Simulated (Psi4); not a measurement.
# C2H3BrO (acetyl bromide) at CCSD(T)/6-31G(d) (spherical functions)

What is the energy change on altering one bond length of C2H3BrO (acetyl bromide) at CCSD(T)/6-31G* (spherical functions)? 

The calculation is run with Psi4 1.11.

### 1 The structure to begin with

C2H3BrO has 7 atoms, charge 0, and is taken as a singlet. As SMILES, `CC(=O)Br`. Geometry: relaxed at PBE0-D4/def2-TZVP.

Bond lengths: C1–C2 1.490 Å, C2–O3 1.176 Å, C2–Br4 1.977 Å, C1–H5 1.089 Å, C1–H6 1.091 Å, C1–H7 1.091 Å. Angles: C1–C2–O3 128.3°, C1–C2–Br4 111.6°, O3–C2–Br4 120.1°, C2–C1–H5 109.4°, C2–C1–H6 109.3°, C2–C1–H7 109.3°, H5–C1–H6 110.7°, H5–C1–H7 110.7°, H6–C1–H7 107.4°.

### 2 The energy at CCSD(T)/6-31G(d) (spherical functions)

input.dat reads:

```
memory 2200 mb

molecule {
  0 1
  C      0.317220     0.588950     0.223620
  C     -0.346220    -0.731400     0.032370
  O     -0.609500    -1.539260     0.844740
  Br    -0.791980    -1.052340    -1.866800
  H      0.547050     0.728270     1.279450
  H     -0.343270     1.379670    -0.135480
  H      1.226720     0.626100    -0.377900
  symmetry c1
  no_reorient
  no_com
}

set basis 6-31G*
set puream true
set e_convergence 1e-09
set d_convergence 1e-08
set scf_type pk
set num_frozen_docc 12

E, wfn = energy("ccsd(t)", return_wfn=True)
```

Command:

```bash
$ psi4 -n 1 input.dat output.dat
```

output.dat:

```text
[...]
  Running in c1 symmetry.
[...]
  Nuclear repulsion =  229.004579558639108
[...]
  Multiplicity = 1
[...]
  Nalpha       = 29
  Nbeta        = 29
[...]
    Number of basis functions: 80
[...]
   @RHF iter   1: -2724.15566299089778   -2.11962e+00   1.51259e-02 DIIS/ADIIS
[...]
   @RHF iter  13: -2724.44724295528795    0.00000e+00   6.16942e-09 DIIS
[...]
    Orbital Energies [Eh]
    ---------------------
    Doubly Occupied:
       1A   -490.017403     2A    -65.196745     3A    -58.555302
       4A    -58.553944     5A    -58.553808     6A    -20.612964
       7A    -11.415374     8A    -11.268214     9A     -9.856004
      10A     -7.468250    11A     -7.460420    12A     -7.459819
      13A     -3.188415    14A     -3.185189    15A     -3.184450
      16A     -3.176159    17A     -3.176146    18A     -1.461849
      19A     -1.078617    20A     -1.005935    21A     -0.773448
      22A     -0.675185    23A     -0.671331    24A     -0.646054
      25A     -0.582515    26A     -0.553872    27A     -0.433755
      28A     -0.423579    29A     -0.419801
[...]
  @RHF Final Energy: -2724.44724295528795
   => Energetics <=
    Nuclear Repulsion Energy =            229.0045795586391080
    One-Electron Energy =               -4244.7945498553099242
    Two-Electron Energy =                1291.3427273413824423
    Total Energy =                      -2724.4472429552879476
[...]
 Multipole Moments:
 ------------------------------------------------------------------------------------
     Multipole            Electronic (a.u.)      Nuclear  (a.u.)        Total (a.u.)
 ------------------------------------------------------------------------------------
 L = 1.  Multiply by 2.5417464519 to convert [e a0] to [Debye]
 Dipole X            :         59.7653376          -59.2217491            0.5435885
 Dipole Y            :         90.4096923          -89.3210045            1.0886878
 Dipole Z            :        106.4855368         -106.3501392            0.1353976
 Magnitude           :                                                    1.2243619
[...]
      * MP2 total energy                      = -2725.130294190706081
[...]
      * CCSD total energy                     = -2725.146054003394056
[...]
      * CCSD(T) total energy                  = -2725.166431590928823
[...]
```

It took 17 s on 1 thread of AMD EPYC 9R45 (Zen 5), shared host; peak memory 0.42 GiB.

### 3 The distorted shape at the same level

run.py reads:

```python
import psi4

psi4.set_memory(2200000000)
psi4.set_num_threads(1)
psi4.set_output_file('output.dat', False)

geom = psi4.geometry("""
0 1
C      0.97391004     0.66467148     0.62616453
C     -0.27980986    -1.83042841     0.26475441
O     -0.77733695    -3.35706256     1.79991122
Br    -1.12217417    -2.43691711    -3.32415675
H      1.40822580     0.92794812     2.62139407
H     -0.64868629     2.60719844    -0.25602010
H      2.69261595     0.73487481    -0.51054353
units bohr
symmetry c1
no_reorient
no_com
""")

psi4.set_options(dict(basis='6-31G*', puream=True, e_convergence=1e-09, d_convergence=1e-08, scf_type='pk', num_frozen_docc=12))

result = psi4.energy('ccsd(t)')
print(f'total energy {result:.8f} hartree = {result * 27.211386:.5f} eV')
for k, v in sorted(psi4.core.scalar_variables().items()):
    print(f'{k:45s} {v:18.10f}')
```

Command:

```bash
$ python run.py
```

output.dat:

```text
[...]
  Running in c1 symmetry.
[...]
  Nuclear repulsion =  227.764215995254318
[...]
  Multiplicity = 1
[...]
  Nalpha       = 29
  Nbeta        = 29
[...]
    Number of basis functions: 80
[...]
   @RHF iter   1: -2724.10992841110556   -2.25518e+00   1.50966e-02 DIIS/ADIIS
[...]
   @RHF iter  14: -2724.40368930995191   -4.54747e-13   6.01746e-09 DIIS
[...]
    Orbital Energies [Eh]
    ---------------------
    Doubly Occupied:
       1A   -490.017212     2A    -65.196528     3A    -58.555100
       4A    -58.553724     5A    -58.553586     6A    -20.614680
       7A    -11.417704     8A    -11.300325     9A     -9.855768
      10A     -7.468067    11A     -7.460161    12A     -7.459543
      13A     -3.188254    14A     -3.184996    15A     -3.184241
      16A     -3.175853    17A     -3.175839    18A     -1.463407
      19A     -1.070761    20A     -0.998537    21A     -0.769068
      22A     -0.673742    23A     -0.673022    24A     -0.625711
      25A     -0.577230    26A     -0.513816    27A     -0.435340
      28A     -0.423102    29A     -0.418453
[...]
  @RHF Final Energy: -2724.40368930995191
   => Energetics <=
    Nuclear Repulsion Energy =            227.7642159952543182
    One-Electron Energy =               -4242.3282729666680098
    Two-Electron Energy =                1290.1603676614615779
    Total Energy =                      -2724.4036893099519148
[...]
 Multipole Moments:
 ------------------------------------------------------------------------------------
     Multipole            Electronic (a.u.)      Nuclear  (a.u.)        Total (a.u.)
 ------------------------------------------------------------------------------------
 L = 1.  Multiply by 2.5417464519 to convert [e a0] to [Debye]
 Dipole X            :         38.4451810          -37.8780350            0.5671460
 Dipole Y            :        115.9285721         -114.8731195            1.0554526
 Dipole Z            :         94.8890577          -94.7458524            0.1432053
 Magnitude           :                                                    1.2067073
[...]
      * MP2 total energy                      = -2725.091451345467249
[...]
      * CCSD total energy                     = -2725.109091224353051
[...]
      * CCSD(T) total energy                  = -2725.130341353165477
```

The script printed:

```text
total energy -2725.13034135 hartree = -74154.57362 eV
(T) CORRECTION ENERGY                              -0.0212501288
CC D1 DIAGNOSTIC                                    0.0463648980
CC D2 DIAGNOSTIC                                    0.1711343215
CC NEW D1 DIAGNOSTIC                                0.0463648980
CC T1 DIAGNOSTIC                                    0.0128743182
CCSD CORRELATION ENERGY                            -0.7054019144
CCSD DOUBLES ENERGY                                -0.7054019144
CCSD ITERATIONS                                    17.0000000000
CCSD OPPOSITE-SPIN CORRELATION ENERGY              -0.5307878283
CCSD SAME-SPIN CORRELATION ENERGY                  -0.1746140861
CCSD SINGLES ENERGY                                 0.0000000000
CCSD TOTAL ENERGY                               -2725.1090912244
CCSD(T) CORRELATION ENERGY                         -0.7266520432
CCSD(T) TOTAL ENERGY                            -2725.1303413532
CURRENT CORRELATION ENERGY                         -0.7266520432
CURRENT ENERGY                                  -2725.1303413532
CURRENT REFERENCE ENERGY                        -2724.4036893100
DD SOLVATION ENERGY                                 0.0000000000
HF KINETIC ENERGY                                2723.3395862031
HF POTENTIAL ENERGY                             -5447.7432755131
HF TOTAL ENERGY                                 -2724.4036893100
HF VIRIAL RATIO                                     2.0003907346
MP2 CORRELATION ENERGY                             -0.6877620355
MP2 DOUBLES ENERGY                                 -0.6877620355
MP2 OPPOSITE-SPIN CORRELATION ENERGY               -0.4917377745
MP2 SAME-SPIN CORRELATION ENERGY                   -0.1960242611
MP2 SINGLES ENERGY                                 -0.0000000000
MP2 TOTAL ENERGY                                -2725.0914513455
NUCLEAR REPULSION ENERGY                          227.7642159953
ONE-ELECTRON ENERGY                             -4242.3282729667
PCM POLARIZATION ENERGY                             0.0000000000
PE ENERGY                                           0.0000000000
SCF ITERATION ENERGY                            -2724.4036893100
SCF ITERATIONS                                     14.0000000000
SCF TOTAL ENERGY                                -2724.4036893100
TWO-ELECTRON ENERGY                              1290.1603676615
```

Wall time 17 s (1 thread of AMD EPYC 9R45 (Zen 5), shared host); peak memory 0.42 GiB.

### 4 Summary of results

At CCSD(T)/6-31G* (spherical functions), 12 core orbitals frozen:

```
                                                         quantity           value
                                        first shape: total energy  -2725.16643 Eh
                 first shape: HOMO energy (Hartree–Fock orbitals)       -11.42 eV
                 first shape: LUMO energy (Hartree–Fock orbitals)         3.52 eV
               first shape: HOMO–LUMO gap (Hartree–Fock orbitals)        14.94 eV
        first shape: correlation energy (12 core orbitals frozen)      -719.2 mEh
                                      first shape: (T) correction      -20.38 mEh
                                       first shape: T1 diagnostic           0.013
                                    distorted shape: total energy  -2725.13034 Eh
             distorted shape: HOMO energy (Hartree–Fock orbitals)       -11.39 eV
             distorted shape: LUMO energy (Hartree–Fock orbitals)         2.94 eV
           distorted shape: HOMO–LUMO gap (Hartree–Fock orbitals)        14.32 eV
    distorted shape: correlation energy (12 core orbitals frozen)      -726.7 mEh
                                  distorted shape: (T) correction      -21.25 mEh
                                   distorted shape: T1 diagnostic           0.013
energy change with the C1–H6 bond stretched from 1.091 to 1.418 Å        0.982 eV
```

**Reading.** With the C1–H6 bond stretched from 1.091 to 1.418 Å the energy rises by 0.98 eV (94.8 kJ/mol). The first shape isn't relaxed at this level, so the change isn't measured from a minimum. The triples (first shape) make up 2.8 % of the correlation energy. The triples (distorted shape) make up 2.9 % of the correlation energy.
